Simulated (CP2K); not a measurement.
# GaBH4O (SMILES O[BH][GaH2]): GFN1-xTB

What is the energy change on altering one bond length of GaBH4O at GFN1-xTB? 

Program for the calculation: CP2K 2026.2.

1 further run of the same task is left out (set aside as unsound or not needed).

## Step 1: The molecule

GaBH4O has 7 atoms, charge 0, and is taken as a singlet. As SMILES, `O[BH][GaH2]`. Geometry: a GFN2-xTB relaxation, a rough one for these elements and not checked as a minimum. This is one conformer, not always the lowest.

Bond lengths: O1–B2 1.331 Å, B2–Ga3 2.100 Å, O1–H4 0.963 Å, B2–H5 1.182 Å, Ga3–H6 1.603 Å, Ga3–H7 1.623 Å. Angles: O1–B2–Ga3 94.9°, O1–B2–H5 122.7°, Ga3–B2–H5 142.4°, B2–O1–H4 122.6°, B2–Ga3–H6 113.7°, B2–Ga3–H7 138.3°, H6–Ga3–H7 107.9°.

## Step 2: Energy and forces at GFN1-xTB

File qs.inp:

```
&GLOBAL
   PROJECT qs
   RUN_TYPE ENERGY_FORCE
   PRINT_LEVEL MEDIUM
&END GLOBAL
&FORCE_EVAL
   METHOD QUICKSTEP
   &DFT
      CHARGE 0
      MULTIPLICITY 1
      &QS
         METHOD XTB
         EPS_DEFAULT 1.0E-10
         &XTB
            GFN_TYPE TBLITE
            &TBLITE
               METHOD GFN1
            &END TBLITE
            CHECK_ATOMIC_CHARGES F
         &END XTB
      &END QS
      &POISSON
         PERIODIC NONE
         POISSON_SOLVER ANALYTIC
      &END POISSON
      &SCF
         SCF_GUESS ATOMIC
         EPS_SCF 1.0E-07
         MAX_SCF 150
         ADDED_MOS 8
         &DIAGONALIZATION
            ALGORITHM STANDARD
         &END DIAGONALIZATION
         &MIXING
            METHOD DIRECT_P_MIXING
            ALPHA 0.4
         &END MIXING
         &SMEAR ON
            METHOD FERMI_DIRAC
            ELECTRONIC_TEMPERATURE [K] 300
         &END SMEAR
      &END SCF
      &PRINT
         &MOMENTS
            PERIODIC F
            REFERENCE COM
            MAX_MOMENT 1
         &END MOMENTS
         &MO ON
            ENERGIES T
            OCCUPATION_NUMBERS T
            NDIGITS 6
            &EACH
               QS_SCF 0
            &END EACH
            ADD_LAST NUMERIC
         &END MO
         &HIRSHFELD OFF
         &END HIRSHFELD
      &END PRINT
   &END DFT
   &SUBSYS
      &CELL
         ABC [angstrom] 16.6 14 15.8
         PERIODIC NONE
      &END CELL
      &COORD
         SCALED T
         O    0.41150723   0.50609643   0.47167595
         B    0.48117229   0.46986714   0.44506709
         Ga   0.54644096   0.51207357   0.55260759
         H    0.36266687   0.50177286   0.43901076
         H    0.48798735   0.42985143   0.37961835
         H    0.49391446   0.57014857   0.62038165
         H    0.63733313   0.50258000   0.58942785
      &END COORD
   &END SUBSYS
   &PRINT
      &FORCES ON
      &END FORCES
   &END PRINT
&END FORCE_EVAL
```

Started as:

```bash
$ OMP_NUM_THREADS=1 cp2k.psmp qs.inp > qs.out
```

What it wrote:

```text
CP2K| version string:                                       CP2K version 2026.2
[...]
 GLOBAL| Method name                                                        CP2K
[...]
 GLOBAL| Run type                                                   ENERGY_FORCE
[...]
                             - Atoms:                                          7
[...]
                             - Spherical basis functions:                     25
[...]
 Number of electrons:                                                         16
[...]
  *** SCF run converged in    13 steps ***
[...]
  Fermi energy:                                                -0.29032826385887
[...]
 TB_DIPOLE| Moment [Debye]         -1.41717132      -0.82669906      -2.32972305
 TB_DIPOLE| Derivative [a.u.]       0.00000000       0.00000000       0.00000000
[...]
 ENERGY| Total FORCE_EVAL ( QS ) energy [hartree]             -9.576909836656737
 FORCES| Atomic forces [hartree/bohr]
 FORCES|   Atom     x               y               z               |f|
 FORCES|      1 -4.19710557E-02  8.31438821E-03 -4.37167192E-03   4.30094186E-02
 FORCES|      2  3.54922831E-02  3.95874576E-04  1.83585173E-02   3.99611566E-02
 FORCES|      3  1.30956530E-02  1.53255803E-03  8.95199460E-03   1.59368463E-02
 FORCES|      4 -1.17357691E-03 -1.22090396E-03 -2.96039007E-03   3.41054228E-03
 FORCES|      5 -5.03585309E-03 -5.55064418E-03 -1.33014317E-02   1.52675326E-02
 FORCES|      6  1.87640081E-03 -2.31633433E-03 -3.42291736E-03   4.53901398E-03
 FORCES|      7 -2.28385118E-03 -1.15493834E-03 -3.25410084E-03   4.13993129E-03
 FORCES| Sum     3.81639165E-17 -3.51281504E-17  1.95156391E-17
 FORCES| Total atomic force                                       5.54195962E-17
[...]
```

It took 0.96 s on 1 thread of Intel Xeon 6975P-C (Granite Rapids), shared host; peak memory 0.19 GiB.

## Step 3: The distorted shape at the same level

File mol.inp:

```
&GLOBAL
 PROJECT_NAME mol
 RUN_TYPE ENERGY_FORCE
 PRINT_LEVEL MEDIUM
&END GLOBAL
&FORCE_EVAL
 METHOD QS
 &DFT
  &QS
   METHOD XTB
   EPS_DEFAULT 1.0E-10
   &XTB
    GFN_TYPE TBLITE
    &TBLITE
     METHOD GFN1
    &END TBLITE
    CHECK_ATOMIC_CHARGES F
   &END XTB
  &END QS
  ! isolated system
  &POISSON
   PERIODIC NONE
   POISSON_SOLVER ANALYTIC
  &END POISSON
  &SCF
   SCF_GUESS ATOMIC
   EPS_SCF 1.0E-07
   MAX_SCF 150
   ADDED_MOS 8
   &DIAGONALIZATION
    ALGORITHM STANDARD
   &END DIAGONALIZATION
   &MIXING
    METHOD DIRECT_P_MIXING
    ALPHA 0.4
   &END MIXING
   &SMEAR ON
    METHOD FERMI_DIRAC
    ELECTRONIC_TEMPERATURE [K] 300
   &END SMEAR
  &END SCF
  ! extra output
  &PRINT
   &MOMENTS
    PERIODIC F
    REFERENCE COM
    MAX_MOMENT 1
   &END MOMENTS
   &MO ON
    ENERGIES T
    OCCUPATION_NUMBERS T
    NDIGITS 6
    &EACH
     QS_SCF 0
    &END EACH
    ADD_LAST NUMERIC
   &END MO
   &HIRSHFELD OFF
   &END HIRSHFELD
  &END PRINT
 &END DFT
 &SUBSYS
  &CELL
   ABC 16.6 13.9 15.7
   PERIODIC NONE
  &END CELL
  &COORD
   SCALED T
   O    0.41150723   0.50412568   0.46820318
   B    0.48117229   0.46763576   0.44142484
   Ga   0.54644096   0.51014583   0.54965032
   H    0.36266687   0.49977101   0.43532994
   H    0.48730602   0.43136137   0.38214395
   H    0.49391446   0.56863863   0.61785605
   H    0.63733313   0.50058396   0.58670510
  &END COORD
 &END SUBSYS
 ! extra output
 &PRINT
  &FORCES ON
  &END FORCES
 &END PRINT
&END FORCE_EVAL
```

Started as:

```bash
$ OMP_NUM_THREADS=1 cp2k.psmp mol.inp > mol.out
```

What it wrote:

```text
CP2K| version string:                                       CP2K version 2026.2
[...]
 GLOBAL| Method name                                                        CP2K
[...]
 GLOBAL| Run type                                                   ENERGY_FORCE
[...]
                             - Atoms:                                          7
[...]
                             - Spherical basis functions:                     25
[...]
 Number of electrons:                                                         16
[...]
  *** SCF run converged in    13 steps ***
[...]
  Fermi energy:                                                -0.28960597465076
[...]
 TB_DIPOLE| Moment [Debye]         -1.43487951      -0.93205757      -2.54446347
 TB_DIPOLE| Derivative [a.u.]       0.00000000       0.00000000       0.00000000
[...]
 ENERGY| Total FORCE_EVAL ( QS ) energy [hartree]             -9.566588962090160
 FORCES| Atomic forces [hartree/bohr]
 FORCES|   Atom     x               y               z               |f|
 FORCES|      1 -4.59192324E-02  1.16774980E-02  2.32399596E-04   4.73813663E-02
 FORCES|      2  3.05711890E-02  3.17870933E-02  7.70081783E-02   8.87427542E-02
 FORCES|      3  1.28966730E-02  1.60649275E-03  8.96550632E-03   1.57887712E-02
 FORCES|      4 -9.73952401E-04 -1.50682616E-03 -3.42324424E-03   3.86493331E-03
 FORCES|      5  3.26035599E-03 -4.05525324E-02 -7.73202094E-02   8.73702042E-02
 FORCES|      6  1.78104969E-03 -1.99391793E-03 -2.84286187E-03   3.90252615E-03
 FORCES|      7 -1.61608283E-03 -1.01780760E-03 -2.61976876E-03   3.24204324E-03
 FORCES| Sum    -2.08166817E-16 -3.90312782E-17  1.86482774E-16
 FORCES| Total atomic force                                       2.82192646E-16
[...]
```

Run time: 0.93 s. Hardware: 1 thread of Intel Xeon 6975P-C (Granite Rapids), shared host; peak memory 0.19 GiB.

## Step 4: Outcome

Level: GFN1-xTB.

| quantity | value |
| --- | --- |
| first shape: total energy | -9.57691 Eh |
| first shape: dipole moment (from atomic charges alone) | 2.85 D |
| first shape: HOMO energy | -10.58 eV |
| first shape: LUMO energy | -7.00 eV |
| first shape: HOMO–LUMO gap | 3.57 eV |
| first shape: largest force on an atom | 2.212 eV/Å |
| distorted shape: total energy | -9.56659 Eh |
| distorted shape: dipole moment (from atomic charges alone) | 3.07 D |
| distorted shape: HOMO energy | -10.50 eV |
| distorted shape: LUMO energy | -6.98 eV |
| distorted shape: HOMO–LUMO gap | 3.51 eV |
| distorted shape: largest force on an atom | 4.563 eV/Å |
| energy change with the B2–H5 bond shortened from 1.182 to 1.063 Å | 0.281 eV |

What this shows: With the B2–H5 bond shortened from 1.182 to 1.063 Å the energy rises by 0.28 eV (6.5 kcal/mol). The first shape isn't relaxed at this level, so the change isn't measured from a minimum. The largest force (first shape) is 2.21 eV/Å: the shape isn't a stationary point for this species at this level. The dipole (first shape) comes from point charges on the atoms alone, without atomic dipoles, so it is partial. The dipole (distorted shape) comes from point charges on the atoms alone, without atomic dipoles, so it is partial.
